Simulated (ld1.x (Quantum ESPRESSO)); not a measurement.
# Pseudopotential generation for praseodymium: TM, PBE

Task: generate the file, and judge it by its errors in other configurations, its logarithmic derivatives, its ghosts and its cutoff.

Method: ld1.x (Quantum ESPRESSO) 7.5, PBE, scalar-relativistic.

**1. Starting point**

Typed settings, in words:

```
element                 : praseodymium (Pr, Z = 59)
type                    : norm-conserving Troullier–Martins (Kleinman–Bylander form)
frozen core             : [Xe]
valence charge          : 5
reference configuration : 4f3 5d0 6s2 6p0
partial waves           : 6p (bound, empty): rc 3.15 bohr; 5d (bound, empty): rc 2.60 bohr; 4f (bound): rc 0.95 bohr; 6s (bound): rc 4.15 bohr
local potential         : the s channel
core correction         : not asked for
```

The outer shells as boxes (Hund's rule for the drawing; the calculation is spin-unpolarised):

```
[Xe] core
4f [↑ ][↑ ][↑ ][  ][  ][  ][  ]
5d [  ][  ][  ][  ][  ]
6s [↑↓]
6p [  ][  ][  ]
```

The nodes and maxima of the atom's own shells, from an earlier all-electron run, set the scale for the radii.

All-electron outer shells of the reference configuration (PBE, scalar-relativistic, ld1.x):

| shell | level (eV) | outermost node (bohr) | outermost maximum (bohr) |
| --- | --- | --- | --- |
| 5s | -39.03 | 0.74 | 1.35 |
| 5p | -21.47 | 0.79 | 1.53 |
| 6s | -3.46 | 1.81 | 3.85 |
| 5d | -2.02 | 0.91 | 2.28 |
| 4f | -1.25 | – | 0.69 |
| 6p | -1.24 | 2.18 | 5.13 |

**2. Generating the potential**

Contents of Pr.in:

```
 &input
   title='Pr', zed=59., rel=1, dft='PBE', iswitch=3,
   config='[Xe] 4f3 5d0 6s2 6p0',
   nld=4, rlderiv=4.50, eminld=-2.0, emaxld=5.0, deld=0.02
 /
 &inputp
   pseudotype=2, tm=.true., lloc=0,
   nlcc=.false.,
   file_pseudopw='Pr.UPF', file_wfcaegen='ae.wfc', file_wfcncgen='nc.wfc', file_beta='beta', file_chi='chi'
 /
4
6P  2  1   0.00   0.00  3.15  3.15  0.0
5D  3  2   0.00   0.00  2.60  2.60  0.0
4F  4  3   3.00   0.00  0.95  0.95  0.0
6S  1  0   2.00   0.00  4.15  4.15  0.0
 &test
   configts(1)='4f3 5d0 6s2 6p0'
 /
```

Started as:

```
$ ld1.x < Pr.in > Pr.out
```

Output in Pr.out (without the banner and most projector matrices):

```text
     Program LD1 v.7.5
     --------------------------- All-electron run ----------------------------

     Pr
     scalar relativistic calculation

     atomic number is 59.00
     dft =PBE   lsd =0 sic =0 latt =0  beta=0.20 tr2=1.0E-14
     Exchange-correlation= PBE
                           (   1   4   3   4   0   0   0)
     mesh =1255 r(mesh) =  99.23220 a.u. xmin = -7.00 dx = 0.01250
     1 Ry =  13.60569312 eV, c = 137.03599908

     n l     nl                  e(Ry)          e(Ha)          e(eV)
     1 0     1S 1( 2.00)     -3073.5350     -1536.7675    -41817.5742
     2 0     2S 1( 2.00)      -494.4535      -247.2267     -6727.3822
     2 1     2P 1( 6.00)      -442.4011      -221.2006     -6019.1736
     3 0     3S 1( 2.00)      -106.6744       -53.3372     -1451.3792
     3 1     3P 1( 6.00)       -90.1906       -45.0953     -1227.1060
     4 0     4S 1( 2.00)       -21.2035       -10.6018      -288.4886
     4 1     4P 1( 6.00)       -15.8194        -7.9097      -215.2338
     3 2     3D 1(10.00)       -67.0594       -33.5297      -912.3895
     5 0     5S 1( 2.00)        -2.8684        -1.4342       -39.0260
     5 1     5P 1( 6.00)        -1.5782        -0.7891       -21.4720
     4 2     4D 1(10.00)        -8.1219        -4.0610      -110.5042
     4 3     4F 1( 3.00)        -0.0919        -0.0459        -1.2501
     5 2     5D 1( 0.00)        -0.1487        -0.0743        -2.0230
     6 0     6S 1( 2.00)        -0.2544        -0.1272        -3.4616
     6 1     6P 1( 0.00)        -0.0915        -0.0457        -1.2446

     final scf error:  9.3E-15 reached in  35 iterations

     Etot =  -18474.668431 Ry,   -9237.334216 Ha, -251360.669226 eV

     Ekin =   19622.613744 Ry,    9811.306872 Ha,  266979.260866 eV
     Encl =  -44822.601616 Ry,  -22411.300808 Ha, -609842.562557 eV
     Eh   =    7156.830563 Ry,    3578.415282 Ha,   97373.640376 eV
     Exc  =    -431.511122 Ry,    -215.755561 Ha,   -5871.007909 eV

     normalization and overlap integrals

     s(1S/1S) =  1.000000  <r> =   0.0241  <r2> =    0.0008  r(max) =   0.0153
     s(2S/2S) =  1.000000  <r> =   0.1031  <r2> =    0.0125  r(max) =   0.0872
     s(2P/2P) =  1.000000  <r> =   0.0905  <r2> =    0.0100  r(max) =   0.0705
     s(3S/3S) =  1.000000  <r> =   0.2723  <r2> =    0.0847  r(max) =   0.2491
     s(3P/3P) =  1.000000  <r> =   0.2704  <r2> =    0.0848  r(max) =   0.2429
     s(4S/4S) =  1.000000  <r> =   0.6225  <r2> =    0.4371  r(max) =   0.5755
     s(4P/4P) =  1.000000  <r> =   0.6594  <r2> =    0.4944  r(max) =   0.6050
     s(3D/3D) =  1.000000  <r> =   0.2475  <r2> =    0.0722  r(max) =   0.2014
     s(5S/5S) =  1.000000  <r> =   1.5077  <r2> =    2.5567  r(max) =   1.3464
     s(5P/5P) =  1.000000  <r> =   1.7670  <r2> =    3.5489  r(max) =   1.5257
     s(4D/4D) =  1.000000  <r> =   0.7272  <r2> =    0.6138  r(max) =   0.6360
     s(4F/4F) =  1.000001  <r> =   1.2101  <r2> =    2.1622  r(max) =   0.6942
     s(5D/5D) =  1.000000  <r> =   3.3279  <r2> =   13.7383  r(max) =   2.2761
     s(6S/6S) =  1.000000  <r> =   4.4989  <r2> =   22.9516  r(max) =   3.8476
     s(6P/6P) =  1.000000  <r> =   6.1811  <r2> =   43.8095  r(max) =   5.1293

     ------------------------ End of All-electron run ------------------------

     --------------------- Generating NC pseudopotential ---------------------

      Generating local pot.: lloc=0, matching radius rcloc =   4.1500

      Wfc   6P  rcut= 3.150  Using Troullier-Martins method

      Wfc   5D  rcut= 2.579  Using Troullier-Martins method

      Wfc   4F  rcut= 0.949  Using Troullier-Martins method

     ------------------- End of pseudopotential generation -------------------

     [... the all-electron block is printed once more ...]


     Computing logarithmic derivative in   4.49845

       Warning: n=4, l=3 expected 0 nodes, found 1
       Setting wfc to zero for this iteration
       (This warning will only be printed once per wavefunction)

     Computing logarithmic derivative in   4.49845
     Computing the partial wave expansion
       no projector for channel:   0
     R is outside the sphere for l=    1 j= 0.00
     R is outside the sphere for l=    2 j= 0.00
     R is outside the sphere for l=    3 j= 0.00

     ---------------------- Testing the pseudopotential ----------------------

     Pr
     scalar relativistic calculation

     atomic number is 59.00   valence charge is  5.00
     dft =PBE   lsd =0 sic =0 latt =0  beta=0.20 tr2=1.0E-14
     mesh =1255 r(mesh) =  99.23220 xmin = -7.00 dx = 0.01250

     n l     nl             e AE (Ry)        e PS (Ry)    De AE-PS (Ry)
     4 3     4F   1( 3.00)       -0.09188       -0.09166       -0.00023
     3 2     5D   1( 0.00)       -0.14869       -0.14869       -0.00000
     1 0     6S   1( 2.00)       -0.25442       -0.25442        0.00000
     2 1     6P   1( 0.00)       -0.09148       -0.09148       -0.00000

     eps = 7.5E-15  iter = 62

     Etot =  -18474.668431 Ry,   -9237.334216 Ha, -251360.669226 eV
     Etotps =   -10.795309 Ry,      -5.397654 Ha,    -146.877657 eV

     Ekin =      68.404429 Ry,      34.202214 Ha,     930.689665 eV
     Encl =     -16.196208 Ry,      -8.098104 Ha,    -220.360637 eV
     Ehrt =      10.977350 Ry,       5.488675 Ha,     149.354458 eV
     Ecxc =      -3.403309 Ry,      -1.701654 Ha,     -46.304375 eV
     Epseu=     -70.577571 Ry,     -35.288785 Ha,    -960.256769 eV

     ---------------------- End of pseudopotential test ----------------------
```

It took 3.5 s on 1 thread, shared host. (Generation and the later configuration tests together.)

Partial waves on a coarse radial grid (AE all-electron, PS pseudo):

| r (bohr) | 6p AE | 6p PS | 4f AE | 4f PS |
| --- | --- | --- | --- | --- |
| 0.208 | -0.0695 | 0.0172 | 0.2593 | 0.1148 |
| 0.415 | 0.0813 | 0.0603 | 0.7256 | 0.7093 |
| 0.622 | 0.0810 | 0.1088 | 0.9122 | 0.9550 |
| 0.830 | -0.0319 | 0.1416 | 0.8958 | 0.8968 |
| 1.038 | -0.1307 | 0.1485 | 0.8049 | 0.8049 |
| 1.245 | -0.1783 | 0.1351 | 0.7012 | 0.7012 |
| 1.453 | -0.1791 | 0.1139 | 0.6034 | 0.6034 |
| 1.660 | -0.1466 | 0.0958 | 0.5172 | 0.5172 |
| 1.868 | -0.0942 | 0.0856 | 0.4426 | 0.4426 |
| 2.075 | -0.0325 | 0.0854 | 0.3796 | 0.3796 |
| 2.282 | 0.0317 | 0.0967 | 0.3268 | 0.3268 |
| 2.490 | 0.0947 | 0.1214 | 0.2823 | 0.2823 |
| 2.698 | 0.1535 | 0.1600 | 0.2453 | 0.2453 |
| 2.905 | 0.2069 | 0.2074 | 0.2145 | 0.2145 |
| 3.113 | 0.2548 | 0.2548 | 0.1885 | 0.1885 |
| 3.320 | 0.2968 | 0.2968 | 0.1668 | 0.1668 |
| 3.528 | 0.3334 | 0.3334 | 0.1484 | 0.1484 |
| 3.735 | 0.3643 | 0.3643 | 0.1328 | 0.1328 |
| 3.943 | 0.3900 | 0.3900 | 0.1193 | 0.1193 |
| 4.150 | 0.4106 | 0.4106 | 0.1076 | 0.1076 |
| 4.358 | 0.4264 | 0.4264 | 0.0973 | 0.0973 |
| 4.565 | 0.4377 | 0.4377 | 0.0882 | 0.0882 |
| 4.773 | 0.4449 | 0.4449 | 0.0801 | 0.0801 |
| 4.980 | 0.4484 | 0.4484 | 0.0729 | 0.0729 |
| 5.188 | 0.4487 | 0.4487 | 0.0664 | 0.0664 |
| 5.395 | 0.4461 | 0.4461 | 0.0605 | 0.0605 |

**3. Transferability test**

Contents of Pr.test.in:

```
 &input
   title='Pr', zed=59., rel=1, dft='PBE', iswitch=2,
   config='[Xe] 4f3 5d0 6s2 6p0'
 /
 &test
   file_pseudo='Pr.UPF', nconf=8,
   configts(1)='4f3 5d0 6s2 6p0',
   configts(2)='4f3 5d0 6s1 6p0',
   configts(3)='4f3 5d0 6s0 6p0',
   configts(4)='4f2 5d0 6s0 6p0',
   configts(5)='4f2 5d0 6s2 6p0',
   configts(6)='4f4 5d0 6s0 6p0',
   configts(7)='4f2 5d1 6s2 6p0',
   configts(8)='4f1 5d0 6s0 6p0'
 /
```

Started as:

```
$ ld1.x < Pr.test.in > Pr.test.out
```

Pr.test.out, the pseudopotential blocks, each with the warnings that came before it:

```text
     BEWARE! Errors in PS-KS equations
     Warning: n=4, l=3 expected 0 nodes, found 1
     ---------------------- Testing the pseudopotential ----------------------

     Pr
     scalar relativistic calculation

     atomic number is 59.00   valence charge is  5.00
     dft =PBE   lsd =0 sic =0 latt =0  beta=0.20 tr2=1.0E-14
     mesh =1255 r(mesh) =  99.23220 xmin = -7.00 dx = 0.01250

     n l     nl             e AE (Ry)        e PS (Ry)    De AE-PS (Ry)
     4 3     4F   1( 3.00)       -0.09188       -0.09166       -0.00023
     3 2     5D   1( 0.00)       -0.14869       -0.14869       -0.00000
     1 0     6S   1( 2.00)       -0.25442       -0.25442        0.00000
     2 1     6P   1( 0.00)       -0.09148       -0.09148       -0.00000

     eps = 4.5E-15  iter = 29

     Etot =  -18474.668431 Ry,   -9237.334216 Ha, -251360.669226 eV
     Etotps =   -10.795309 Ry,      -5.397654 Ha,    -146.877661 eV

     Ekin =      68.404430 Ry,      34.202215 Ha,     930.689680 eV
     Encl =     -16.196208 Ry,      -8.098104 Ha,    -220.360638 eV
     Ehrt =      10.977350 Ry,       5.488675 Ha,     149.354460 eV
     Ecxc =      -3.403309 Ry,      -1.701654 Ha,     -46.304375 eV
     Epseu=     -70.577572 Ry,     -35.288786 Ha,    -960.256788 eV

     ---------------------- End of pseudopotential test ----------------------

     ---------------------- Testing the pseudopotential ----------------------

     Pr
     [...]
     n l     nl             e AE (Ry)        e PS (Ry)    De AE-PS (Ry)
     4 3     4F   1( 3.00)       -0.51664       -0.51311       -0.00353
     3 2     5D   1( 0.00)       -0.53977       -0.53485       -0.00492
     1 0     6S   1( 1.00)       -0.59394       -0.59050       -0.00344
     2 1     6P   1( 0.00)       -0.38207       -0.38181       -0.00026

     eps = 8.6E-15  iter = 34

     Etot =  -18474.247966 Ry,   -9237.123983 Ha, -251354.948500 eV
     Etotps =   -10.375362 Ry,      -5.187681 Ha,    -141.163990 eV
     dEtot_ae =       0.420466 Ry
     dEtot_ps =       0.419947 Ry,   Delta E=       0.000519 Ry

     [...]
     ---------------------- End of pseudopotential test ----------------------

     BEWARE! Errors in PS-KS equations
     ---------------------- Testing the pseudopotential ----------------------

     Pr
     [...]
     n l     nl             e AE (Ry)        e PS (Ry)    De AE-PS (Ry)
     4 3     4F   1( 3.00)       -1.01718       -1.00785       -0.00933  !
     3 2     5D   1( 0.00)       -0.99255       -0.95959       -0.03295  !
     1 0     6S   1( 0.00)       -0.96939       -0.91784       -0.05155  !
     2 1     6P   1( 0.00)       -0.69991       -0.66049       -0.03942  !

     eps = 5.4E-15  iter =  7

     Etot =  -18473.466989 Ry,   -9236.733495 Ha, -251344.322773 eV
     Etotps =    -9.616376 Ry,      -4.808188 Ha,    -130.837461 eV
     dEtot_ae =       1.201442 Ry
     dEtot_ps =       1.178933 Ry,   Delta E=       0.022509 Ry

     [...]
     ---------------------- End of pseudopotential test ----------------------

     ---------------------- Testing the pseudopotential ----------------------

     Pr
     [...]
     n l     nl             e AE (Ry)        e PS (Ry)    De AE-PS (Ry)
     4 3     4F   1( 2.00)       -2.18949       -2.44018        0.25069  !
     3 2     5D   1( 0.00)       -1.75753       -1.76359        0.00606  !
     1 0     6S   1( 0.00)       -1.54450       -1.50269       -0.04181  !
     2 1     6P   1( 0.00)       -1.19746       -1.17742       -0.02004  !

     eps = 5.0E-15  iter =  7

     Etot =  -18471.881003 Ry,   -9235.940502 Ha, -251322.744337 eV
     Etotps =    -7.910976 Ry,      -3.955488 Ha,    -107.634307 eV
     dEtot_ae =       2.787428 Ry
     dEtot_ps =       2.884333 Ry,   Delta E=      -0.096905 Ry

     [...]
     ---------------------- End of pseudopotential test ----------------------

     ---------------------- Testing the pseudopotential ----------------------

     Pr
     [...]
     n l     nl             e AE (Ry)        e PS (Ry)    De AE-PS (Ry)
     4 3     4F   1( 2.00)       -1.06497       -1.26535        0.20038  !
     3 2     5D   1( 0.00)       -0.73855       -0.77130        0.03275  !
     1 0     6S   1( 2.00)       -0.70215       -0.70603        0.00387
     2 1     6P   1( 0.00)       -0.45417       -0.46475        0.01058  !

     eps = 2.2E-15  iter = 17

     Etot =  -18474.115159 Ry,   -9237.057580 Ha, -251353.141578 eV
     Etotps =   -10.143817 Ry,      -5.071909 Ha,    -138.013663 eV
     dEtot_ae =       0.553272 Ry
     dEtot_ps =       0.651492 Ry,   Delta E=      -0.098220 Ry

     [...]
     ---------------------- End of pseudopotential test ----------------------

     BEWARE! Errors in PS-KS equations
     Warning: n=1, l=0 expected 0 nodes, found 1
     Warning: n=2, l=1 expected 0 nodes, found 2
     Warning: n=3, l=2 expected 0 nodes, found 1
     ---------------------- Testing the pseudopotential ----------------------

     Pr
     [...]
     n l     nl             e AE (Ry)        e PS (Ry)    De AE-PS (Ry)
     4 3     4F   1( 4.00)       -0.20401       -0.02729       -0.17672  !
     3 2     5D   1( 0.00)       -0.41564       -0.41564        0.00000
     1 0     6S   1( 0.00)       -0.51868       -0.51868        0.00000
     2 1     6P   1( 0.00)       -0.33130       -0.33130        0.00000

     eps = 5.6E-30  iter =  7

     Etot =  -18474.032622 Ry,   -9237.016311 Ha, -251352.018600 eV
     Etotps =    -0.109140 Ry,      -0.054570 Ha,      -1.484927 eV
     dEtot_ae =       0.635809 Ry
     dEtot_ps =      10.686169 Ry,   Delta E=     -10.050360 Ry

     [...]
     ---------------------- End of pseudopotential test ----------------------

     Warning: convergence not achieved
     ---------------------- Testing the pseudopotential ----------------------

     Pr
     [...]
     n l     nl             e AE (Ry)        e PS (Ry)    De AE-PS (Ry)
     4 3     4F   1( 2.00)       -0.45685       -0.13705       -0.31979  !
     3 2     5D   1( 1.00)       -0.22049       -0.08211       -0.13838  !
     1 0     6S   1( 2.00)       -0.27981       -0.00000       -0.27981  !
     2 1     6P   1( 0.00)       -0.09884       -0.09884        0.00000

     eps = 1.3E-01  iter =201

     Etot =  -18474.584738 Ry,   -9237.292369 Ha, -251359.530520 eV
     Etotps =    -2.034397 Ry,      -1.017198 Ha,     -27.679378 eV
     dEtot_ae =       0.083693 Ry
     dEtot_ps =       8.760912 Ry,   Delta E=      -8.677219 Ry

     [...]
     ---------------------- End of pseudopotential test ----------------------

     ---------------------- Testing the pseudopotential ----------------------

     Pr
     [...]
     n l     nl             e AE (Ry)        e PS (Ry)    De AE-PS (Ry)
     4 3     4F   1( 1.00)       -3.56825       -3.98959        0.42135  !
     3 2     5D   1( 0.00)       -2.63388       -2.65201        0.01813  !
     1 0     6S   1( 0.00)       -2.19671       -2.25795        0.06124  !
     2 1     6P   1( 0.00)       -1.77853       -1.81085        0.03233  !

     eps = 2.2E-15  iter = 10

     Etot =  -18469.013704 Ry,   -9234.506852 Ha, -251283.732735 eV
     Etotps =    -4.698131 Ry,      -2.349065 Ha,     -63.921327 eV
     dEtot_ae =       5.654728 Ry
     dEtot_ps =       6.097178 Ry,   Delta E=      -0.442450 Ry

     [...]
     ---------------------- End of pseudopotential test ----------------------
```

3 tests gave no usable energy difference (4f3 5d0 6s0 6p0; 4f4 5d0 6s0 6p0; 4f2 5d1 6s2 6p0).

Energies count from the reference configuration 4f3 5d0 6s2 6p0; the error is all-electron less pseudo.

| valence configuration | charge | ΔE all-electron (eV) | error AE − PS (meV) |
| --- | --- | --- | --- |
| 4f3 5d0 6s1 6p0 | +1 | 5.721 | +7.1 |
| 4f2 5d0 6s0 6p0 | +3 | 37.925 | -1318 |
| 4f2 5d0 6s2 6p0 | +1 | 7.528 | -1336 |
| 4f1 5d0 6s0 6p0 | +4 | 76.936 | -6020 |

**4. Logarithmic derivatives**

Taken from the files of the generation run. The phase is arctan(r·u′/u) with u = r·R, unwrapped, with energies in Ry. A pole is an energy at which the radial function vanishes at the test radius. The pseudo phase is shifted by a multiple of π to meet the all-electron one at the reference energy. Levels narrower than the energy grid can be missing from the poles. The last column is the largest difference on the grid between −1 and +1 Ry.

```tsv
channel	radius (bohr)	reference (Ry)	poles AE	poles PS	window around the reference with phases within 0.05 rad (Ry)	largest difference near zero (rad)
s	4.50	-0.25	0.35, 3.33	0.32, 2.17, 4.57	below 0.8	0.077
p	4.50	-0.09	-1.56, 0.93, 4.09	0.82, 3.31	-1.5 to 1.1	0.035
d	4.50	-0.15	0.03, 2.07	0.03, 2.49	below 0.5	0.533
f	4.50	-0.09	-0.09, 1.49, 3.89	-0.09, 2.08	not even at the reference energy	0.587
```

Phases (rad) along the scan:

| E (Ry) | f AE | f PS | d AE | d PS |
| --- | --- | --- | --- | --- |
| -2.00 | 1.423 | 1.423 | 1.409 | 1.409 |
| -1.52 | 1.404 | 1.405 | 1.383 | 1.384 |
| -1.04 | 1.377 | 1.377 | 1.338 | 1.338 |
| -0.56 | 1.328 | 1.331 | 1.213 | 1.215 |
| -0.08 | -1.610 | -1.601 | -1.337 | -1.336 |
| 0.40 | -2.236 | -2.122 | -1.873 | -1.848 |
| 0.88 | -4.250 | -3.717 | -3.258 | -2.725 |
| 1.36 | -4.668 | -4.511 | -4.501 | -4.379 |
| 1.84 | -4.824 | -4.668 | -4.669 | -4.607 |
| 2.32 | -5.183 | -4.749 | -4.753 | -4.691 |
| 2.80 | -7.480 | -4.823 | -4.842 | -4.747 |
| 3.28 | -7.755 | -4.957 | -5.071 | -4.801 |
| 3.76 | -7.838 | -5.763 | -7.165 | -4.885 |
| 4.24 | -7.896 | -7.530 | -7.686 | -5.136 |
| 4.72 | -7.968 | -7.728 | -7.784 | -7.074 |

**5. Plane-wave convergence, by spherical Bessel functions**

This step uses the generator's waves and projectors in a separate script. Basis: spherical Bessel functions vanishing at 20 bohr, q² up to the cutoff; potential fixed at the reference.

All-electron valence levels (Ry): 6p -0.0915, 5d -0.1487, 4f -0.0919, 6s -0.2544. The lowest levels of each channel (Ry) by cutoff; the last column sums, over occupied levels, occupation times the distance from the level at 400 Ry. A positive value at high cutoff is not a bound level.

| cutoff (Ry) | p #1 | p #2 | d #1 | f #1 | s #1 | Σ f·Δε (mRy) |
| --- | --- | --- | --- | --- | --- | --- |
| 8 | -0.4591 | -0.0143 | -0.1284 | 0.0880 | -0.2544 | 539.2 |
| 18 | -2.4833 | -0.0880 | -0.1487 | 0.0880 | -0.2544 | 539.1 |
| 35 | -2.8085 | -0.0914 | -0.1487 | 0.0880 | -0.2544 | 539.0 |
| 55 | -2.8130 | -0.0914 | -0.1487 | 0.0880 | -0.2544 | 539.0 |
| 90 | -2.8140 | -0.0914 | -0.1487 | 0.0880 | -0.2544 | 539.0 |
| 140 | -2.8140 | -0.0914 | -0.1487 | 0.0879 | -0.2544 | 538.8 |
| 230 | -2.8141 | -0.0914 | -0.1487 | -0.0546 | -0.2544 | 111.2 |
| 300 | -2.8141 | -0.0914 | -0.1487 | -0.0902 | -0.2544 | 4.4 |
| 400 | -2.8141 | -0.0914 | -0.1487 | -0.0917 | -0.2544 | 0.0 |

The sum stays within 10 mRy from 300 Ry and within 1 mRy only somewhere over 300 Ry. The sum leaves out empty levels, which can need more. Ghost test: ghost state, bound below the all-electron valence or empty levels of the same l: p at -38.3 eV.

**6. What came out**

| quantity | value |
| --- | --- |
| cutoffs for 10 and 1 mRy, occupied levels | 300 Ry and over 300 Ry |
| bound ghosts | p at -38.29 eV |
| largest test error (AE − PS) | -6020 meV, for 4f1 5d0 6s0 6p0 (3 tests unsolved) |
| largest phase difference near zero energy, channels read | 0.587 rad |

What this shows: A bound ghost (p) makes it unfit for use: electrons can fall into a state that the atom doesn't have. The worst unpolarised test, 4f1 5d0 6s0 6p0, is off by 6020 meV on 76.9 eV; by total energies transferability rates as poor. That test lies far up in energy; among those under 40 eV, nearer to bonding, the largest error is 1336 meV. Of the tests 3 gave no usable energy difference, which is a warning in itself. It counts as very hard, with 300 Ry needed at the looser tolerance. The tighter tolerance needs over 300 Ry, and converged work needs a cutoff nearer that. The slowest occupied level is 4f: taken alone it needs over 300 Ry to come within 1 mRy, against 6 Ry or less for 6s. Near zero energy the largest phase difference among the channels read is 0.59 rad, in the f channel. All of this concerns the isolated atom, not yet a solid.
